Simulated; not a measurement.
# CO on a two-dimensional sheet of PtS₂ of the 1T type: a line through an energy map, part 2 of 4

How does the energy of CO on a two-dimensional sheet of PtS₂ of the 1T type (12 atoms of substrate and one adsorbate in a 2 × 2 cell) vary with tilt of the C13-O14 axis from the surface normal, at height of C13 above the plane of S5 = 1.87 Å?

DFT PBE+D3(BJ), scalar-relativistic, plane waves, PAW. The steps go on from the part before.

## 4. Grid point (15°, 1.87 Å)

Input file input.yaml:

```yaml
crystal:
  lattice:
    - [7.0826093988, 0.0, 0.0]
    - [-3.5413046994, 6.1337196644, 0.0]
    - [0.0, 0.0, 20.4838788224]
  atoms:
    - { symbol: Pt, position: [0.0, 0.0, 0.2559056054] }
    - { symbol: Pt, position: [0.0, 0.5, 0.2559056054] }
    - { symbol: Pt, position: [0.5, 0.0, 0.2559056054] }
    - { symbol: Pt, position: [0.5, 0.5, 0.2559056054] }
    - { symbol: S, position: [0.1666666667, 0.3333333333, 0.3165356951] }
    - { symbol: S, position: [0.1666666667, 0.8333333333, 0.3165356951] }
    - { symbol: S, position: [0.6666666667, 0.3333333333, 0.3165356951] }
    - { symbol: S, position: [0.6666666667, 0.8333333333, 0.3165356951] }
    - { symbol: S, position: [0.3333333333, 0.1666666667, 0.1952755157] }
    - { symbol: S, position: [0.3333333333, 0.6666666667, 0.1952755157] }
    - { symbol: S, position: [0.8333333333, 0.1666666667, 0.1952755157] }
    - { symbol: S, position: [0.8333333333, 0.6666666667, 0.1952755157] }
    - { symbol: C, position: [0.4166666667, 0.8333333333, 0.4078269987] }
    - { symbol: O, position: [0.4590564238, 0.8333333333, 0.4625272812] }
basis:
  ecutwfc: 420
kpoints:
  mp_grid: { grid: [6, 6, 1] }
hamiltonian:
  xc: pbe
  pseudopotentials: { kind: paw, paw: { folder: soft_1 } }
  dispersion: d3bj
scf:
  occupations: { method: gaussian, width: 0.05 }
output:
  forces: true
  eigenvalues: true
efield:
  axis: 3
  dipole_correction: true
  ramp_width: 0.04
```

The run is started by

```bash
$ dft run input.yaml --threads 2 --pin off --max-ram 6144MiB --backend cpu --events-out ev --progress --plain --runs-dir out
```

Standard output:

```text
Warning: RAYON_NUM_THREADS=2 ignored (pool sized by the plan → 2); use --threads N
Engine: dft, aarch64-unknown-linux-gnu
Pseudopotentials: kind: paw
Pseudopotential: Pt, paw, valence charge 18, recommended cutoff 420 eV (normal), <dir>
Pseudopotential: S, paw, valence charge 6, recommended cutoff 420 eV (normal), <dir>
Pseudopotential: C, paw, valence charge 4, recommended cutoff 420 eV (normal), <dir>
Pseudopotential: O, paw, valence charge 6, recommended cutoff 420 eV (normal), <dir>
Functional definition: PBE
  parameter kappa = 0.804
  parameter beta = 0.06672455060314922
  exchange = pbe_x(kappa = kappa, mu = beta*pi^2/3)
  correlation = pbe_c(beta = beta)
Crystal: 14 atoms, lattice volume = 889.876 Å³
Basis set: ecut = 420 eV, 17463 PW (Γ), exchange–correlation on 96×96×288 points (8 copies of the dense FFT grid, shifted against one another)
Bands: 79, of which v1, the nominal top of the filled ones, is band 65 counted from 1 (64 counted from 0)
Symmetry: 1 space group operations
Space group: P1 (ITA 1), of the structure as read, at distance tolerance 9.6e-5 Å
k-points: 20 of 36 (time reversal used)
Non-local potential: Pt, projectors of the file, l = 0: 3, l = 1: 2, l = 2: 2, l = 3: 1
Non-local potential: S, projectors of the file, l = 0: 2, l = 1: 2, l = 2: 1
Non-local potential: C, projectors of the file, l = 0: 2, l = 1: 2, l = 2: 1
Non-local potential: O, projectors of the file, l = 0: 2, l = 1: 2, l = 2: 1
PAW form: soft (Blöchl's): semilocal exchange-correlation on the pseudo side does not see the compensation charge
PAW one-centre angular grid: Pt, 590 points (default); XC on 64 Gauss nodes
PAW one-centre angular grid: S, 110 points (default); XC on 64 Gauss nodes
PAW one-centre angular grid: C, 110 points (default); XC on 64 Gauss nodes
PAW one-centre angular grid: O, 110 points (default); XC on 64 Gauss nodes
Initial density: superposition of atomic densities (neutral atoms: chi_scale 0, normalization atom)
Initial wavefunctions: pseudopotential atomic-orbital guess
Functional: x = pbe(κ = 0.804, μ = 0.2195149727645171), c = pbe(β = 0.06672455060314922)
SCF iter   1: F=—  HF=-58145.485937 eV  |F-HF|=—  |Δ(HF+E_count)|=         —  Δρ=5.53e-2  dr2=3.21e1  ethr=3.10e-3  p=-0.000 e·Å  D=-2.13e-7 V/Å  ΔV_dip=0.00 eV  dr2_dipole=3.13e-2  V_vac-E_F(+/−)=4.97/4.97 eV  ⟨swp⟩=12.3  Hψ=8349  notcnv=0
efield: sawtooth ramp at fractional position 0.8089 (placed from the atoms, in the widest stretch of the axis that holds none; the zero of the levels goes with the place), width 0.0400; the density the first Hamiltonian is built on has a dipole p = -0.000 e·Å; the dipole correction subtracts the counter field D = -2.13e-7 V/Å, which shifts the + side's vacuum level by +0.00 eV against the − side's; the planar-averaged density in the ramp window peaks in size at 5.0e-6 e/Å³
preconditioner: auto → Resta (q_TF=auto, 1.980 Å⁻¹)  ε∞=3.0  [insulator: Δε(μ)=1.341 eV  Ē_g=8.534 eV  σ=0.050 eV  W_gap=1.00  n_scr=108 (ndim 8)  ℏωp=12.2 eV  f_vac=0.673  D(μ)=0.00/eV (n_scr^D=0)  ε∞_Penn≈3.0  vacuum switching on, ρ_ref=5.3e-3 e/Å³]
SCF iter   2: F=—  HF=-58141.633298 eV  |F-HF|=—  |Δ(HF+E_count)|=    3.85e0  Δρ=2.90e-2  dr2=1.19e1  ethr=3.10e-3  p=-0.151 e·Å  D=-3.06e-2 V/Å  ΔV_dip=0.63 eV  dr2_dipole=1.06e-1  V_vac-E_F(+/−)=6.51/5.88 eV  ⟨swp⟩=4.0  Hψ=4289  notcnv=0  defer=120
SCF iter   3: F=—  HF=-58139.475689 eV  |F-HF|=—  |Δ(HF+E_count)|=    2.16e0  Δρ=1.19e-2  dr2=5.66e-1  ethr=3.10e-3  p=-0.017 e·Å  D=-3.49e-3 V/Å  ΔV_dip=0.07 eV  dr2_dipole=7.32e-3  V_vac-E_F(+/−)=5.70/5.63 eV  ⟨swp⟩=3.0  Hψ=2954  notcnv=0  defer=114
SCF iter   4: F=—  HF=-58139.541211 eV  |F-HF|=—  |Δ(HF+E_count)|=   6.55e-2  Δρ=5.98e-3  dr2=1.51e0  ethr=4.35e-4  p=-0.135 e·Å  D=-2.74e-2 V/Å  ΔV_dip=0.56 eV  dr2_dipole=3.10e-1  V_vac-E_F(+/−)=5.69/5.13 eV  ⟨swp⟩=3.0  Hψ=3126  notcnv=0  defer=117  recentre
SCF iter   5: F=—  HF=-58139.386346 eV  |F-HF|=—  |Δ(HF+E_count)|=   1.55e-1  Δρ=1.20e-3  dr2=1.82e-2  ethr=4.35e-4  p=0.007 e·Å  D=1.51e-3 V/Å  ΔV_dip=-0.03 eV  dr2_dipole=8.79e-4  V_vac-E_F(+/−)=5.39/5.42 eV  ⟨swp⟩=3.0  Hψ=2421  notcnv=0  defer=117
SCF iter   6: F=—  HF=-58139.385639 eV  |F-HF|=—  |Δ(HF+E_count)|=   7.07e-4  Δρ=6.75e-4  dr2=4.79e-3  ethr=1.40e-5  p=0.004 e·Å  D=7.67e-4 V/Å  ΔV_dip=-0.02 eV  dr2_dipole=6.38e-6  V_vac-E_F(+/−)=5.39/5.40 eV  ⟨swp⟩=2.4  Hψ=2856  notcnv=0  defer=112
SCF iter   7: F=—  HF=-58139.385452 eV  |F-HF|=—  |Δ(HF+E_count)|=   1.87e-4  Δρ=2.33e-4  dr2=5.63e-4  ethr=3.68e-6  p=0.002 e·Å  D=4.44e-4 V/Å  ΔV_dip=-0.01 eV  dr2_dipole=2.03e-6  V_vac-E_F(+/−)=5.39/5.40 eV  ⟨swp⟩=2.0  Hψ=2448  notcnv=0  defer=112
SCF iter   8: F=—  HF=-58139.385618 eV  |F-HF|=—  |Δ(HF+E_count)|=   1.66e-4  Δρ=9.52e-5  dr2=7.13e-5  ethr=4.33e-7  p=0.002 e·Å  D=5.06e-4 V/Å  ΔV_dip=-0.01 eV  dr2_dipole=4.93e-7  V_vac-E_F(+/−)=5.38/5.39 eV  ⟨swp⟩=2.0  Hψ=2448  notcnv=0  defer=112
SCF iter   9: F=—  HF=-58139.386112 eV  |F-HF|=—  |Δ(HF+E_count)|=   4.94e-4  Δρ=4.83e-5  dr2=5.30e-5  ethr=5.48e-8  p=0.003 e·Å  D=6.04e-4 V/Å  ΔV_dip=-0.01 eV  dr2_dipole=2.68e-7  V_vac-E_F(+/−)=5.38/5.39 eV  ⟨swp⟩=2.0  Hψ=2456  notcnv=0  defer=112
SCF iter  10: F=—  HF=-58139.386106 eV  |F-HF|=—  |Δ(HF+E_count)|=   5.67e-6  Δρ=1.14e-5  dr2=1.03e-6  ethr=4.08e-8  p=0.003 e·Å  D=6.36e-4 V/Å  ΔV_dip=-0.01 eV  dr2_dipole=3.18e-8  V_vac-E_F(+/−)=5.38/5.39 eV  ⟨swp⟩=2.1  Hψ=2134  notcnv=0  defer=112
SCF iter  11: F=—  HF=-58139.386107 eV  |F-HF|=—  |Δ(HF+E_count)|=   7.97e-7  Δρ=5.21e-6  dr2=2.57e-7  ethr=7.95e-10  p=0.003 e·Å  D=6.68e-4 V/Å  ΔV_dip=-0.01 eV  dr2_dipole=3.90e-9  V_vac-E_F(+/−)=5.38/5.39 eV  ⟨swp⟩=2.0  Hψ=2346  notcnv=0  defer=112
SCF iter  12: F=—  HF=-58139.386107 eV  |F-HF|=—  |Δ(HF+E_count)|=   1.66e-7  Δρ=3.23e-6  dr2=1.75e-7  ethr=7.69e-11  p=0.003 e·Å  D=6.82e-4 V/Å  ΔV_dip=-0.01 eV  dr2_dipole=1.37e-10  V_vac-E_F(+/−)=5.38/5.39 eV  ⟨swp⟩=18.6  Hψ=8240  notcnv=0
SCF iter  13: F=-58139.386107 eV  HF=-58139.386107 eV  |F-HF|=3.96e-9  |Δ(HF+E_count)|=   1.55e-8  Δρ=1.08e-6  dr2=1.54e-8  ethr=7.69e-11  p=0.003 e·Å  D=6.82e-4 V/Å  ΔV_dip=-0.01 eV  dr2_dipole=1.27e-9  V_vac-E_F(+/−)=5.38/5.39 eV  ⟨swp⟩=3.6  Hψ=5747  notcnv=0
SCF 1 converged in 13 iterations: F = -58139.386107 eV  dr2 = 1.54e-8
SCF converged after 13 iterations
Free energy (F): -58139.386107 eV
Harris-Foulkes:  -58139.386107 eV  (|F-HF|=3.96e-9)
Internal energy: -58139.386107 eV  (E = F + TS)
E sigma→0 (E₀):  -58139.386107 eV
Fermi energy:    -1.072306 eV
Dipole field:    D = 0.000705 V/Å  (p = 0.003465 e·Å, saw-weighted, corrected)
Work function:   Φ+ = 5.3759 eV   Φ− = 5.3903 eV
Levels:          The Fermi level and band energies are counted from a zero that moves with the ramp; work functions are not
--- Per-component energies (eV) ---
  E_band       = -2824.255294
  E_kinetic    = 3467.503516
  E_local      = -85795.942119  (includes V_loc(G=0)·N_el)
  E_nonlocal   = 1166.512783
  E_hartree    = 40810.214561
  E_xc         = -1752.095021
  E_vxc        = -1886.847698  (∫ρ·V_xc dr)
  E_paw        = -43063.652791  (= ΣΔE_a)
  E_vpaw       = -1396.006152  (= ΣTr[D̂ρ^β])
  E_aug_tail   = 0.005164  (compensation charges beyond the density's cutoff)
  E_efield     = 0.000001  (sawtooth field / dipole correction)
  E_vefield    = 0.110292  (∫n·V_field dr)
  E_ewald      = 27031.632477
  E_disp       = -3.564677  (pairwise vdW)
  E_smearing   = -0.000000  (= −TS)
  E_closure    = -0.000000  (closes the sum)
  Σ components = -58139.386107   (vs F -58139.386107, Δ=0.00e0)
--- Forces (eV/Å), atoms counted from 1 ---
  atom   1  Pt     0.08017435    -0.12365429    -0.13784376
  atom   2  Pt     0.07122599    -0.03935434     0.05684651
  atom   3  Pt     0.00009748    -0.03441659     0.00592409
  atom   4  Pt    -0.07574438    -0.05590941     0.05604628
  atom   5  S      0.00968304    -0.05660171     0.01604575
  atom   6  S     -0.72129862     0.23419806    -0.48898943
  atom   7  S      0.00319216    -0.02961131    -0.00339737
  atom   8  S      0.39129988     0.13345462    -0.36943093
  atom   9  S      0.09146908     0.03920658    -0.02243552
  atom  10  S     -0.00370110    -0.01086096    -0.00070683
  atom  11  S     -0.17956798     0.09012783    -0.10589226
  atom  12  S      0.01001002     0.03084767     0.02886229
  atom  13  C      0.99267426    -0.22696773     2.72407721
  atom  14  O     -0.66951855     0.04954444    -1.75910515
  max |Σ_I F_I| component: 4.37e-6 eV/Å
--- Band table (eV; the first three rows and the last of 20) ---
  k-point 0: bands = ["-100.6763", "-100.6701", "-100.6529", "-100.5186", "-54.8400", "-54.8320", "-54.8242", "-54.8235", "-54.8094", "-54.8034", "-54.7408", "-54.7331", "-54.7165", "-54.6926", "-54.6763", "-54.5773", "-24.5857", "-16.1352", "-14.5467", "-14.5195", "-14.4891", "-14.1430", "-14.1109", "-14.0876", "-13.9300", "-9.9661", "-8.5150", "-8.4623", "-8.4547", "-7.6201", "-7.6059", "-7.5509", "-7.3789", "-7.3423", "-7.0615", "-7.0503", "-7.0260", "-6.5204", "-6.1253", "-6.1152", "-6.0089", "-5.8870", "-5.8805", "-4.9593", "-4.9255", "-4.8440", "-4.2249", "-4.1964", "-4.1915", "-4.1766", "-4.1708", "-4.1108", "-4.0427", "-4.0337", "-3.9727", "-3.7563", "-3.7210", "-3.7067", "-3.5499", "-3.4949", "-3.2942", "-2.8430", "-2.3319", "-2.3090", "-2.1631", "0.5761", "0.7757", "0.8504", "0.8976", "0.9412", "1.0016", "1.1352", "1.1740", "1.6739", "2.5838", "3.3133", "3.4630", "3.4908", "3.6731"]
  k-point 1: bands = ["-100.6763", "-100.6701", "-100.6529", "-100.5186", "-54.8389", "-54.8314", "-54.8245", "-54.8242", "-54.8100", "-54.8034", "-54.7408", "-54.7331", "-54.7165", "-54.6928", "-54.6764", "-54.5773", "-24.5857", "-16.0475", "-14.6417", "-14.5234", "-14.4855", "-14.1584", "-14.1291", "-14.1132", "-13.9468", "-9.9648", "-8.3898", "-8.3239", "-8.2258", "-7.6255", "-7.5686", "-7.4902", "-7.3688", "-7.3320", "-7.1022", "-7.0966", "-7.0374", "-6.6090", "-6.3427", "-6.2087", "-5.9775", "-5.7852", "-5.7772", "-5.0757", "-5.0023", "-4.9375", "-4.8358", "-4.7845", "-4.6816", "-4.1825", "-4.1097", "-4.1052", "-4.0600", "-4.0185", "-3.8297", "-3.5503", "-3.4679", "-3.3948", "-3.2100", "-3.0702", "-3.0392", "-2.9349", "-2.2983", "-2.2703", "-1.9382", "0.4783", "0.5615", "0.6686", "0.6939", "0.7717", "0.8164", "0.8528", "1.0263", "1.7499", "2.5923", "3.4971", "3.5464", "3.6723", "3.8396"]
  k-point 2: bands = ["-100.6763", "-100.6701", "-100.6529", "-100.5186", "-54.8357", "-54.8303", "-54.8273", "-54.8243", "-54.8110", "-54.8033", "-54.7408", "-54.7332", "-54.7165", "-54.6931", "-54.6765", "-54.5773", "-24.5857", "-15.7956", "-14.9814", "-14.5044", "-14.4629", "-14.1697", "-14.1566", "-14.1411", "-13.9904", "-9.9630", "-8.0894", "-7.9721", "-7.7339", "-7.6079", "-7.4834", "-7.3813", "-7.3494", "-7.2760", "-7.1601", "-7.0970", "-7.0729", "-6.7858", "-6.4789", "-6.3754", "-6.1474", "-5.7666", "-5.7241", "-5.5808", "-5.5623", "-5.5121", "-5.1494", "-5.0686", "-4.9741", "-4.1752", "-4.1204", "-4.0626", "-4.0515", "-3.8349", "-3.7033", "-3.3902", "-3.2958", "-3.1644", "-2.8819", "-2.5430", "-2.5083", "-2.4649", "-2.2495", "-2.1678", "-1.8077", "-0.0469", "0.0480", "0.0885", "0.3159", "0.5089", "0.6238", "0.7223", "0.8298", "1.8746", "2.5981", "3.7748", "3.9482", "4.2076", "4.2292"]
  k-point 19: bands = ["-100.6763", "-100.6701", "-100.6529", "-100.5186", "-54.8339", "-54.8312", "-54.8294", "-54.8219", "-54.8102", "-54.8052", "-54.7408", "-54.7331", "-54.7166", "-54.6929", "-54.6769", "-54.5773", "-24.5857", "-15.4253", "-15.3998", "-14.4809", "-14.4683", "-14.2105", "-14.1860", "-14.0583", "-14.0493", "-9.9517", "-7.7759", "-7.7389", "-7.6574", "-7.5350", "-7.4392", "-7.3306", "-7.2667", "-7.2250", "-7.2032", "-7.1466", "-6.8857", "-6.6876", "-6.6749", "-6.6102", "-6.3341", "-6.1073", "-5.9188", "-5.8235", "-5.7486", "-5.7050", "-5.2451", "-5.1926", "-4.5666", "-4.1271", "-4.1015", "-4.0989", "-4.0389", "-3.9503", "-3.8821", "-3.3128", "-3.2209", "-2.5674", "-2.5048", "-2.4263", "-2.4153", "-2.3123", "-2.2721", "-2.2221", "-1.9094", "-0.2627", "-0.2452", "-0.1788", "0.1707", "0.5267", "0.5703", "0.7206", "0.7682", "1.8461", "2.4354", "4.1590", "4.2936", "4.5509", "4.5953"]
```

Wall time 3.1 min (2 threads of Arm Neoverse N1, shared host); peak memory 1.6 GiB.

This gives gap on the mesh 1.47 eV; ionisation potential 6.11 eV; electron affinity 4.64 eV.

(Part 2 of 4 ends here.)
